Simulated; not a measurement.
# La2InNi2: the cost of one run

Program: an electronic-structure code. Level of theory: DFT PBE, scalar-relativistic, plane waves, PAW. These are calculated values, not measurements.

1 further run of the same task is left out (set aside as unsound or not needed).

## (1) The starting structure

Symmetry: P4/mbm, No. 127, tetragonal system. Conventional cell: a = 7.674 Å, b = 7.674 Å, c = 3.882 Å, α = 90.00°, β = 90.00°, γ = 90.00°. La (site symmetry m2m) is surrounded by 6 Ni at 2.95 to 3.01 Å. In (site symmetry 4/m) is surrounded by 4 Ni at 3.07 Å and 8 La at 3.43 Å. Ni (site symmetry m2m) has 1 Ni at 2.57 Å and 6 La at 2.95 to 3.01 Å as nearest neighbours.

As a file:

```xyz
10
Lattice="7.6740 0.0000 0.0000 0.0000 7.6740 0.0000 0.0000 0.0000 3.8815" Properties=species:S:1:pos:R:3 pbc="T T T"
La    1.3541    5.1911    1.9408
La    6.3199    2.4829    1.9408
La    2.4829    1.3541    1.9408
La    5.1911    6.3199    1.9408
In    3.8370    3.8370    0.0000
In    0.0000    0.0000    0.0000
Ni    4.7463    0.9093    0.0000
Ni    2.9277    6.7647    0.0000
Ni    6.7647    4.7463    0.0000
Ni    0.9093    2.9277    0.0000
```

It goes back to an entry of the Materials Project.

This cell was relaxed beforehand with the same method: volume 22.86 Å³/atom, gap on the mesh none (metal).

## (2) Tight relaxation for the response runs, with the smearing for a metal

Response functions are second derivatives at a minimum, so forces and stress are first brought close to zero on the mesh and occupations that the response runs use.

input.yaml

```yaml
crystal:
  lattice:
    - [7.6740366215, 0.0, 0.0]
    - [0.0, 7.6740366215, 0.0]
    - [0.0, 0.0, 3.8815263411]
  atoms:
    - { symbol: La, position: [0.1764511087, 0.6764511087, 0.5] }
    - { symbol: La, position: [0.8235488913, 0.3235488913, 0.5] }
    - { symbol: La, position: [0.3235488913, 0.1764511087, 0.5] }
    - { symbol: La, position: [0.6764511087, 0.8235488913, 0.5] }
    - { symbol: In, position: [0.5, 0.5, 0.0] }
    - { symbol: In, position: [0.0, 0.0, 0.0] }
    - { symbol: Ni, position: [0.6184934831, 0.1184934831, 0.0] }
    - { symbol: Ni, position: [0.3815065169, 0.8815065169, 0.0] }
    - { symbol: Ni, position: [0.8815065169, 0.6184934831, 0.0] }
    - { symbol: Ni, position: [0.1184934831, 0.3815065169, 0.0] }
basis:
  ecutwfc: 420
kpoints:
  mp_grid: { grid: [6, 6, 10] }
hamiltonian:
  xc: pbe
scf:
  occupations: { method: fermi_dirac, width: 0.15 }
output:
  forces: true
  stress: true
  eigenvalues: true
relax:
  adjacent_minimum: "off"
  f_tol: 0.001
  max_steps: 60
  cell: { stress_tol: 0.01 }
```

On the command line:

```console
$ dft run input.yaml --threads 4 --pin off --max-ram 10240MiB --backend cpu --events-out ev --progress --plain --runs-dir out
```

Q: Estimate wall time and peak memory on 4 threads of AMD EPYC 9B45 (Zen 5), shared host.

About 68 s, with a peak of 1.5 GiB.
